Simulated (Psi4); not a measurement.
# PBE0-DH/def2-TZVPP (density fitting, core potential, density fitting for correlation) run of BiH2Cl (SMILES [H][Bi]([H])[Cl])

What is the vertical singlet–triplet gap of BiH2Cl at PBE0-DH/def2-TZVPP (density fitting, core potential, density fitting for correlation)? 

The calculation is run with Psi4 1.11.

2 further runs of the same task are left out: 1 that didn't finish, 1 set aside as unsound or not needed.

**1. The structure to begin with**

The species is BiH2Cl (4 atoms), meant as a singlet with charge 0. SMILES: `[H][Bi]([H])[Cl]`. Geometry: a GFN2-xTB relaxation, a rough one for these elements and not checked as a minimum.

Bond lengths: Bi1–Cl4 2.502 Å, Bi1–H2 1.771 Å, Bi1–H3 1.770 Å. Angles: H2–Bi1–Cl4 91.9°, H3–Bi1–Cl4 92.0°, H2–Bi1–H3 87.7°.

**2. A single-point energy at PBE0-DH/def2-TZVPP (density fitting, core potential, density fitting for correlation)**

Contents of biclh2.py:

```python
import psi4

psi4.set_memory(1600000000)
psi4.set_num_threads(1)
psi4.core.set_output_file('run.log', False)

geom = psi4.geometry("""
0 1
Bi     0.073780     0.140840     0.857770
H      1.514100     0.135430    -0.172530
H     -0.588940     1.398780    -0.196480
Cl    -0.998940    -1.675050    -0.488760
units angstrom
""")

psi4.set_options(dict(basis='def2-TZVPP', reference='rks', scf_type='df', num_frozen_docc=9))

energy_value = psi4.energy("pbe0-dh", molecule=geom)
print(f'pbe0-dh energy: {energy_value:.10f} Eh')
for k, v in sorted(psi4.core.scalar_variables().items()):
    print(f'{k:45s} {v:18.10f}')
```

Run with:

```bash
$ python biclh2.py
```

run.log:

```text
[...]
    !!!  WARNING: ECP capability is in beta. Please check occupations closely.  !!!
[...]
  Running in c1 symmetry.
[...]
  Nuclear repulsion =  102.430698248271369
[...]
  Multiplicity = 1
[...]
  Nalpha       = 21
  Nbeta        = 21
[...]
    Number of basis functions: 120
[...]
   @DF-RKS iter   1:  -675.55180614006599   -1.72374e+00   5.16961e-03 DIIS/ADIIS
[...]
   @DF-RKS iter   8:  -675.71381034450815   -4.84607e-08   6.10373e-07 DIIS
[...]
    Orbital Energies [Eh]
    ---------------------
    Doubly Occupied:
       1A   -102.713745     2A     -9.847145     3A     -7.490595
       4A     -7.486318     5A     -7.486185     6A     -6.282243
       7A     -3.959948     8A     -3.954985     9A     -3.951435
      10A     -1.207082    11A     -1.202401    12A     -1.198352
      13A     -1.198046    14A     -1.192458    15A     -0.890584
      16A     -0.696620    17A     -0.406748    18A     -0.406516
      19A     -0.376840    20A     -0.350092    21A     -0.328664
[...]
  @DF-RKS Final Energy:  -675.71381034450815
   => Energetics <=
    Nuclear Repulsion Energy =            102.4306982482713693
    One-Electron Energy =               -1214.4061848023793573
    Two-Electron Energy =                 459.8998108311051283
    DFT Exchange-Correlation Energy =     -23.6381346215051593
    Empirical Dispersion Energy =           0.0000000000000000
    VV10 Nonlocal Energy =                  0.0000000000000000
    Total Energy =                       -675.7138103445081470
[...]
 Multipole Moments:
 ------------------------------------------------------------------------------------
     Multipole            Electronic (a.u.)      Nuclear  (a.u.)        Total (a.u.)
 ------------------------------------------------------------------------------------
 L = 1.  Multiply by 2.5417464519 to convert [e a0] to [Debye]
 Dipole X            :         21.7018370          -21.1405428            0.5612942
 Dipole Y            :         36.8440811          -35.8862965            0.9577846
 Dipole Z            :         32.3531834          -31.3250466            1.0281368
 Magnitude           :                                                    1.5130988
[...]
```

Standard output:

```text
pbe0-dh energy: -675.8090770189 Eh
CURRENT ENERGY                                   -675.8090770189
CURRENT REFERENCE ENERGY                         -675.7138103445
DD SOLVATION ENERGY                                 0.0000000000
DFT FUNCTIONAL TOTAL ENERGY                      -675.7138103445
DFT TOTAL ENERGY                                 -675.8090770189
DFT VV10 ENERGY                                     0.0000000000
DFT XC ENERGY                                     -23.6381346215
DOUBLE-HYBRID CORRECTION ENERGY                    -0.0952666744
GRID ELECTRONS ALPHA                               21.0000036013
GRID ELECTRONS BETA                                21.0000036013
GRID ELECTRONS TOTAL                               42.0000072026
NUCLEAR REPULSION ENERGY                          102.4306982483
ONE-ELECTRON ENERGY                             -1214.4061848024
PBE0-DH DOUBLE-HYBRID CORRECTION ENERGY            -0.0952666744
PBE0-DH TOTAL ENERGY                             -675.8090770189
PCM POLARIZATION ENERGY                             0.0000000000
PE ENERGY                                           0.0000000000
SCF ITERATION ENERGY                             -675.7138103445
SCF ITERATIONS                                      8.0000000000
SCF TOTAL ENERGY                                 -675.7138103445
TWO-ELECTRON ENERGY                               459.8998108311
XC GRID RADIAL POINTS                              75.0000000000
XC GRID SPHERICAL POINTS                          302.0000000000
XC GRID TOTAL POINTS                            86292.0000000000
```

It took 4.5 s on 1 thread of Intel Xeon Platinum 8488C (Sapphire Rapids), shared host; peak memory 0.48 GiB.

**3. The triplet**

Contents of biclh2.in:

```
memory 1.6 GB

molecule {
  0 3
  Bi     0.13942399     0.26614903     1.62095038
  H      2.86123433     0.25592561    -0.32603445
  H     -1.11293530     2.64331111    -0.37129339
  Cl    -1.88772301    -3.16538575    -0.92362254
  units au
}

set globals {
  basis def2-TZVPP
  reference uks
  scf_type df
  num_frozen_docc 9
}

E = energy('pbe0-dh')
```

Run with:

```bash
$ psi4 -n 1 biclh2.in biclh2.out
```

biclh2.out:

```text
[...]
    !!!  WARNING: ECP capability is in beta. Please check occupations closely.  !!!
[...]
  Running in c1 symmetry.
[...]
  Nuclear repulsion =  102.430698228246726
[...]
  Multiplicity = 3
[...]
  Nalpha       = 22
  Nbeta        = 20
[...]
    Number of basis functions: 120
[...]
   @DF-UKS iter   1:  -675.35276298225574   -1.57130e+00   5.66101e-03 DIIS/ADIIS
[...]
   @DF-UKS iter  14:  -675.56626796258809   -2.56921e-07   8.55228e-07 DIIS
[...]
   @S^2 Observed:                2.008474674E+00
[...]
    Orbital Energies [Eh]
    ---------------------
    Alpha Occupied:
       1A   -102.741924     2A     -9.876140     3A     -7.525886
       4A     -7.515633     5A     -7.512825     6A     -6.279037
       7A     -3.954684     8A     -3.950961     9A     -3.949985
      10A     -1.203313    11A     -1.201229    12A     -1.197521
      13A     -1.193797    14A     -1.193160    15A     -0.933863
      16A     -0.720293    17A     -0.454288    18A     -0.425351
      19A     -0.413493    20A     -0.375673    21A     -0.369080
      22A     -0.184376
    Alpha Virtual:
      23A     -0.001337    24A      0.021642    25A      0.126039
[...]
  @DF-UKS Final Energy:  -675.56626796258809
   => Energetics <=
    Nuclear Repulsion Energy =            102.4306982282467260
    One-Electron Energy =               -1213.9455139862930082
    Two-Electron Energy =                 459.5705233727252335
    DFT Exchange-Correlation Energy =     -23.6219755772670155
    Empirical Dispersion Energy =           0.0000000000000000
    VV10 Nonlocal Energy =                  0.0000000000000000
    Total Energy =                       -675.5662679625880855
[...]
 Multipole Moments:
 ------------------------------------------------------------------------------------
     Multipole            Electronic (a.u.)      Nuclear  (a.u.)        Total (a.u.)
 ------------------------------------------------------------------------------------
 L = 1.  Multiply by 2.5417464519 to convert [e a0] to [Debye]
 Dipole X            :         21.3857115          -21.1405427            0.2451688
 Dipole Y            :         36.3062643          -35.8862966            0.4199677
 Dipole Z            :         31.8660917          -31.3250466            0.5410451
 Magnitude           :                                                    0.7274684
[...]
```

Wall time 7.8 s (1 thread of Intel Xeon Platinum 8488C (Sapphire Rapids), shared host); peak memory 0.49 GiB.

**4. What came out**

Level: PBE0-DH/def2-TZVPP (density fitting, core potential, density fitting for correlation), 9 core orbitals frozen.

| quantity | value |
| --- | --- |
| singlet: total energy | -675.80908 Eh |
| singlet: HOMO energy (SCF part's orbitals) | -8.94 eV |
| singlet: LUMO energy (SCF part's orbitals) | -1.18 eV |
| singlet: HOMO–LUMO gap (SCF part's orbitals) | 7.76 eV |
| triplet: total energy | -675.66118 Eh |
| triplet: HOMO energy (SCF part's orbitals) (highest over α and β) | -5.02 eV |
| triplet: ⟨S²⟩ | 2.008 |
| vertical energy of the triplet above the singlet | 4.025 eV |

At this shape the triplet lies 4.02 eV (93 kcal/mol) above the singlet.
